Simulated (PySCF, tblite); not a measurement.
# H₈O₃Si₂Ti, a small molecule taken as a stand-in for a surface group (titania monomer): infrared bands, NMR shifts and electronic excitations

What infrared bands, NMR shifts and electronic excitations should one expect for `[OH][Ti]([OH])([OH])[SiH2][SiH3]`?

Computed with tblite 0.8.0 and PySCF 2.14.0; each step states its level. No surroundings beyond the atoms listed, unless a continuum is named. Atoms count from 0, parts from 1.

## 1. The system as given

14 atoms, charge 0, multiplicity 1; geometry: distance geometry start.

## 2. Relaxing the cluster with GFN2-xTB

What the job is given:

```
{"job": {"kind": "relax", "xc": "GFN2-xTB", "basis": "xTB"}, "charge": 0, "multiplicity": 1}
O     -0.231255     1.436795     2.898023
Ti     0.102658     1.589575     0.971486
O      1.768660     2.549020     0.719904
O     -1.361672     2.559772     0.120315
Si     0.306454    -0.879082    -0.116364
Si    -1.690016    -1.540095    -0.837985
H      0.396867     1.092126     3.542378
H      2.437778     2.314815     0.082155
H     -1.319263     2.978517    -0.744767
H      1.219302    -0.853500    -1.203763
H      0.760502    -1.781100     0.862372
H     -1.785440    -2.958728    -0.784134
H     -1.871184    -1.101992    -2.191874
H     -2.722965    -0.976763    -0.005261
```

With the program's defaults for keys left out, this is: GFN2-xTB geometry optimisation, gas phase.

Run with:

```console
> OMP_NUM_THREADS=1 python cluster_run.py task.json out
```

This one command runs all jobs of the session in turn.

What it wrote:

```text
step      E/eV     max force
  0    -581.96170    3.503
  1    -582.42098    2.647
  2    -583.20884    1.131
  3    -583.38730    0.934
  4    -583.45396    0.920
  5    -583.55052    0.712
  6    -583.63901    0.836
  7    -583.67194    0.604
  8    -583.70401    0.448
  9    -583.72045    0.334
 10    -583.73324    0.369
 11    -583.75190    0.549
 12    -583.76782    0.575
 13    -583.77874    0.360
 14    -583.78490    0.248
 15    -583.78922    0.276
 16    -583.79328    0.238
 17    -583.79733    0.207
 18    -583.79993    0.117
 19    -583.80163    0.117
 20    -583.80289    0.096
 21    -583.80405    0.113
 22    -583.80538    0.125
 23    -583.80723    0.161
 24    -583.81008    0.211
 25    -583.81441    0.237
 26    -583.81937    0.249
 27    -583.82346    0.186
 28    -583.82608    0.145
 29    -583.82811    0.155
 30    -583.83126    0.192
 31    -583.83632    0.224
 32    -583.84436    0.252
 33    -583.84835    0.137
 34    -583.84805    0.364
 35    -583.85059    0.067
 36    -583.85117    0.067
 37    -583.85361    0.249
 38    -583.85515    0.127
 39    -583.85708    0.112
 40    -583.85864    0.065
 41    -583.85892    0.080
 42    -583.85911    0.044
 43    -583.85943    0.048
 44    -583.86002    0.065
 45    -583.86090    0.073
 46    -583.86185    0.070
 47    -583.86245    0.050
 48    -583.86279    0.053
 49    -583.86311    0.050
 50    -583.86351    0.043
 51    -583.86403    0.080
 52    -583.86467    0.058
 53    -583.86516    0.059
 54    -583.86545    0.037
 55    -583.86562    0.039
 56    -583.86579    0.044
 57    -583.86611    0.067
 58    -583.86679    0.118
 59    -583.86779    0.119
 60    -583.86866    0.096
 61    -583.86909    0.039
 62    -583.86930    0.044
 63    -583.86952    0.061
 64    -583.86994    0.092
 65    -583.87075    0.132
 66    -583.87195    0.121
 67    -583.87304    0.093
 68    -583.87359    0.044
 69    -583.87380    0.033
 70    -583.87395    0.038
 71    -583.87417    0.057
 72    -583.87459    0.083
 73    -583.87534    0.097
 74    -583.87607    0.071
 75    -583.87648    0.046
 76    -583.87662    0.036
 77    -583.87676    0.027
 78    -583.87698    0.039
 79    -583.87742    0.053
 80    -583.87789    0.057
 81    -583.87830    0.039
 82    -583.87849    0.029
 83    -583.87863    0.034
 84    -583.87882    0.038
 85    -583.87920    0.047
 86    -583.87981    0.076
 87    -583.88048    0.081
 88    -583.88091    0.057
 89    -583.88115    0.075
 90    -583.88131    0.055
 91    -583.88149    0.040
 92    -583.88178    0.034
 93    -583.88187    0.033
 94    -583.88201    0.034
 95    -583.88214    0.034
 96    -583.88229    0.028
 97    -583.88243    0.031
 98    -583.88256    0.031
 99    -583.88267    0.029
100    -583.88278    0.029
101    -583.88287    0.032
102    -583.88295    0.027
103    -583.88304    0.034
104    -583.88313    0.036
105    -583.88323    0.032
106    -583.88334    0.038
107    -583.88346    0.032
108    -583.88357    0.024
109    -583.88365    0.027
110    -583.88373    0.032
111    -583.88380    0.030
112    -583.88387    0.024
113    -583.88393    0.021
114    -583.88399    0.028
115    -583.88405    0.023
116    -583.88412    0.038
117    -583.88420    0.036
118    -583.88432    0.035
119    -583.88450    0.041
120    -583.88474    0.046
121    -583.88497    0.045
122    -583.88514    0.033
123    -583.88526    0.023
124    -583.88536    0.026
125    -583.88548    0.027
126    -583.88559    0.024
127    -583.88569    0.030
128    -583.88580    0.030
129    -583.88592    0.032
130    -583.88605    0.035
131    -583.88612    0.061
132    -583.88620    0.017
133    -583.88625    0.013
134    -583.88630    0.017
135    -583.88633    0.018
136    -583.88637    0.014
137    -583.88641    0.012
138    -583.88645    0.013
139    -583.88649    0.016
140    -583.88654    0.017
141    -583.88658    0.018
142    -583.88663    0.016
143    -583.88667    0.021
144    -583.88673    0.022
145    -583.88678    0.018
146    -583.88682    0.012
147    -583.88684    0.012
148    -583.88687    0.016
149    -583.88693    0.021
150    -583.88702    0.033
151    -583.88718    0.037
152    -583.88735    0.042
153    -583.88749    0.038
154    -583.88763    0.038
155    -583.88774    0.031
156    -583.88787    0.063
157    -583.88803    0.045
158    -583.88815    0.039
159    -583.88831    0.040
160    -583.88840    0.039
161    -583.88850    0.023
162    -583.88857    0.026
163    -583.88860    0.027
164    -583.88865    0.023
165    -583.88871    0.032
166    -583.88873    0.044
167    -583.88876    0.011
168    -583.88878    0.011
169    -583.88881    0.017
170    -583.88884    0.018
171    -583.88888    0.015
172    -583.88891    0.011
173    -583.88893    0.012
174    -583.88895    0.017
175    -583.88899    0.023
176    -583.88904    0.030
177    -583.88911    0.030
178    -583.88918    0.035
179    -583.88924    0.033
180    -583.88929    0.030
181    -583.88936    0.033
182    -583.88943    0.031
183    -583.88949    0.035
184    -583.88954    0.026
185    -583.88959    0.031
186    -583.88966    0.018
187    -583.88972    0.017
188    -583.88975    0.016
189    -583.88978    0.016
190    -583.88981    0.019
191    -583.88985    0.023
192    -583.88990    0.023
193    -583.88995    0.023
194    -583.88999    0.015
195    -583.89003    0.015
196    -583.89005    0.015
197    -583.89006    0.009
198    -583.89007    0.006
```

Hardware: 1 thread of Arm Neoverse N1, shared host.

Relaxation path:

| step | energy from step 0 (eV) | largest force (eV/Å) |
| --- | --- | --- |
| 0 | 0.0000 | 3.5025 |
| 8 | -1.7423 | 0.4486 |
| 16 | -1.8316 | 0.2383 |
| 24 | -1.8484 | 0.2115 |
| 32 | -1.8827 | 0.2511 |
| 40 | -1.8969 | 0.0655 |
| 48 | -1.9011 | 0.0529 |
| 56 | -1.9041 | 0.0445 |
| 64 | -1.9082 | 0.0915 |
| 72 | -1.9129 | 0.0832 |
| 80 | -1.9162 | 0.0569 |
| 88 | -1.9192 | 0.0579 |
| 96 | -1.9206 | 0.0272 |
| 104 | -1.9214 | 0.0352 |
| 112 | -1.9222 | 0.0241 |
| 120 | -1.9230 | 0.0457 |
| 128 | -1.9241 | 0.0293 |
| 136 | -1.9247 | 0.0141 |
| 144 | -1.9250 | 0.0220 |
| 152 | -1.9257 | 0.0429 |
| 160 | -1.9267 | 0.0390 |
| 168 | -1.9271 | 0.0107 |
| 176 | -1.9273 | 0.0300 |
| 184 | -1.9278 | 0.0263 |
| 192 | -1.9282 | 0.0226 |
| 198 | -1.9284 | 0.0063 |

Distances of close pairs at the start and the end, largest changes first:

| bond | before (Å) | after (Å) | change (Å) |
| --- | --- | --- | --- |
| O0–Ti1 | 1.961 | 1.711 | -0.250 |
| Ti1–O3 | 1.952 | 1.712 | -0.240 |
| Ti1–Si4 | 2.705 | 2.470 | -0.235 |
| Ti1–O2 | 1.939 | 1.713 | -0.226 |
| Si4–Si5 | 2.223 | 2.346 | +0.123 |
| Si4–H10 | 1.406 | 1.506 | +0.100 |
| Si4–H9 | 1.420 | 1.505 | +0.085 |
| Si5–H11 | 1.423 | 1.470 | +0.047 |

## 3. Harmonic vibrations: GFN2-xTB

What the job is given:

```
{"job": {"kind": "ir", "xc": "GFN2-xTB", "basis": "xTB"}, "charge": 0, "multiplicity": 1}
O     -0.009135     0.788299     2.077427
Ti     0.566135     1.282720     0.544037
O      2.172423     1.868839     0.444886
O     -0.541972     1.832629    -0.639461
Si     0.858077    -0.982409    -0.397669
Si    -1.381500    -1.610821    -0.705236
H     -0.321724     0.663563     2.976117
H      2.889180     2.503675     0.499441
H     -1.290352     2.142170    -1.154146
H      1.541680    -1.227892    -1.715970
H      1.503079    -2.092214     0.390234
H     -1.764313    -3.027715    -0.780869
H     -1.993589    -1.060154    -1.929887
H     -2.227989    -1.080686     0.391097
```

With the program's defaults for keys left out, this is: GFN2-xTB harmonic vibrations, gas phase.

What it wrote:

```text
mode    cm-1     km/mol
  1      30.2      0.26
  2      51.6      2.41
  3      67.2      0.07
  4      95.7      7.44
  5     103.0      1.38
  6     108.0      5.47
  7     134.0      2.33
  8     138.0      5.24
  9     173.9     28.96
 10     195.3    132.38
 11     222.9     48.92
 12     262.8    181.10
 13     279.4    110.24
 14     303.9    221.81
 15     327.5     53.18
 16     393.3      9.44
 17     404.5      9.68
 18     427.6      1.90
 19     439.9     43.13
 20     524.9      3.29
 21     558.3    610.13
 22     576.0     23.34
 23     663.3    110.90
 24     667.3    104.29
 25     794.4    625.62
 26     827.5    100.20
 27     846.3     80.37
 28     857.8    326.35
 29    1905.6    386.28
 30    1917.1    186.97
 31    2073.2    352.51
 32    2140.1    321.54
 33    2198.5    250.48
 34    3605.8      4.53
 35    3607.1      4.82
 36    3613.4      0.27
```

The strongest bands and the atoms that carry them:

| cm⁻¹ | km/mol | atoms |
| --- | --- | --- |
| 558 | 610.1 | H10 42 %, H9 32 %, Si4 10 % |
| 794 | 625.6 | H13 33 %, H12 28 %, H11 26 % |
| 858 | 326.4 | H10 39 %, H9 38 % |
| 1906 | 386.3 | H10 78 %, H9 19 % |
| 2073 | 352.5 | H13 95 % |
| 2140 | 321.5 | H12 93 % |

## 4. Nuclear shieldings: PBE0/pcSseg-1

Settings changed since step 3:

```diff
@@ -1,2 +1,2 @@
-{"job": {"kind": "ir", "xc": "GFN2-xTB", "basis": "xTB"}, "charge": 0, "multiplicity": 1}
+{"job": {"kind": "nmr", "xc": "PBE0", "basis": "pcSseg-1"}, "charge": 0, "multiplicity": 1}
 O     -0.009135     0.788299     2.077427
```

Method: GIAO PBE0/pcSseg-1 NMR shielding, non-relativistic, gas phase.

What it wrote:

```text
coarse grid: 55592 points
cycle   1  E = -1657.8776623741  dE =  3.372e-01  |g| = 1.449e+00  |ddm| = 3.602e+00
cycle   2  E = -1653.9123546465  dE =  3.965e+00  |g| = 5.501e+00  |ddm| = 2.541e+00
cycle   3  E = -1658.1017650907  dE = -4.189e+00  |g| = 8.503e-01  |ddm| = 2.251e+00
cycle   4  E = -1658.2159027102  dE = -1.141e-01  |g| = 3.728e-01  |ddm| = 1.029e+00
cycle   5  E = -1658.2439387682  dE = -2.804e-02  |g| = 4.702e-02  |ddm| = 3.133e-01
cycle   6  E = -1658.2445007988  dE = -5.620e-04  |g| = 1.485e-02  |ddm| = 6.700e-02
cycle   7  E = -1658.2445333518  dE = -3.255e-05  |g| = 8.410e-03  |ddm| = 1.631e-02
cycle   8  E = -1658.2445471432  dE = -1.379e-05  |g| = 1.536e-03  |ddm| = 5.541e-03
cycle   9  E = -1658.2445477839  dE = -6.407e-07  |g| = 3.658e-04  |ddm| = 2.214e-03
final grid: 113712 points
cycle  10  E = -1658.2445737374  dE = -2.286e-08  |g| = 7.331e-04  |ddm| = 2.068e-03
cycle  11  E = -1658.2445731388  dE =  5.986e-07  |g| = 1.908e-03  |ddm| = 1.938e-03
cycle  12  E = -1658.2445738418  dE = -7.029e-07  |g| = 1.958e-04  |ddm| = 1.343e-03
cycle  13  E = -1658.2445738493  dE = -7.508e-09  |g| = 4.704e-05  |ddm| = 1.558e-04
cycle  14  E = -1658.2445738497  dE = -4.347e-10  |g| = 1.154e-05  |ddm| = 4.780e-05
converged SCF energy = -1658.2445738497

GIAO shielding tensors (ppm)
atom      isotropic    diamagn.    paramagn.     s11        s22        s33       span
  0 O       54.811     396.664    -341.853   -150.920     23.452    291.902    442.822
  1 Ti    -270.207    1609.583   -1879.790   -449.301   -400.048     38.730    488.030
  2 O       50.337     395.712    -345.374   -142.881    -11.518    305.411    448.292
  3 O       52.497     397.001    -344.504   -163.074     36.062    284.504    447.578
  4 Si     454.863     880.010    -425.147    421.077    446.943    496.571     75.494
  5 Si     460.683     879.399    -418.715    434.368    455.129    492.553     58.185
  6 H       27.668      31.570      -3.902     22.559     23.295     37.150     14.591
  7 H       27.015      30.717      -3.702     22.195     22.617     36.233     14.038
  8 H       27.491      31.929      -4.438     21.861     24.170     36.441     14.579
  9 H       27.979      27.943       0.036     25.327     26.080     32.531      7.204
 10 H       27.915      27.968      -0.053     25.474     25.963     32.309      6.835
 11 H       28.166      28.715      -0.549     24.833     25.508     34.156      9.323
 12 H       28.263      29.561      -1.298     25.586     26.105     33.098      7.511
 13 H       28.099      29.722      -1.624     25.276     26.320     32.701      7.425
```

It took 57 s on 1 thread of Arm Neoverse N1, shared host; peak memory 0.88 GiB.

The references, computed at this level on geometries of the same kind, shield at (ppm): 1H TMS 31.72, 29Si TMS 349.2, 17O H2O 336.1. Their shielding less the atom's gives the shift. The references are single molecules in the gas phase, so shifts against H2O, NH3, PH3, H3PO4 or CFCl3 are not on the usual liquid scales and can be off by tens of ppm.

| atoms | environment | σ (ppm) | δ (ppm) |
| --- | --- | --- | --- |
| H7 | hydrogen on an oxygen bonded to Ti | 27.01 | 4.70 |
| H8 | hydrogen on an oxygen bonded to Ti | 27.49 | 4.23 |
| H6 | hydrogen on an oxygen bonded to Ti | 27.67 | 4.05 |
| H10 | hydrogen on a silicon bonded to Si, Ti | 27.92 | 3.80 |
| H9 | hydrogen on a silicon bonded to Si, Ti | 27.98 | 3.74 |
| H13 | hydrogen on a silicon bonded to Si | 28.10 | 3.62 |
| H11 | hydrogen on a silicon bonded to Si | 28.17 | 3.55 |
| H12 | hydrogen on a silicon bonded to Si | 28.26 | 3.45 |
| O2 | oxygen bonded to Ti, H | 50.3 | 285.7 |
| O3 | oxygen bonded to Ti, H | 52.5 | 283.6 |
| O0 | oxygen bonded to Ti, H | 54.8 | 281.3 |
| Ti1 | Ti bonded to 3 O, Si | -270 | – |
| Si4 | silicon bonded to Si, Ti, 2 H | 454.9 | -105.7 |
| Si5 | silicon bonded to Si, 3 H | 460.7 | -111.5 |

The run also stored atomic charges by several schemes (e):

| atoms | Mulliken | IAO | Hirshfeld | ESP fit |
| --- | --- | --- | --- | --- |
| O0 | -0.62 | -0.69 | -0.32 | -0.84 |
| Ti1 | 1.18 | 1.24 | 0.57 | 1.31 |
| O2 | -0.62 | -0.69 | -0.33 | -0.84 |
| O3 | -0.62 | -0.69 | -0.32 | -0.83 |
| Si4 | 0.08 | -0.04 | 0.07 | -0.10 |
| Si5 | 0.17 | 0.26 | 0.18 | 0.26 |

Mayer bond orders: O0–Ti1 0.97, Ti1–O2 0.99, Ti1–O3 0.97, Ti1–Si4 0.98, Si4–Si5 0.88.

(Continued in part 2 of 2.)
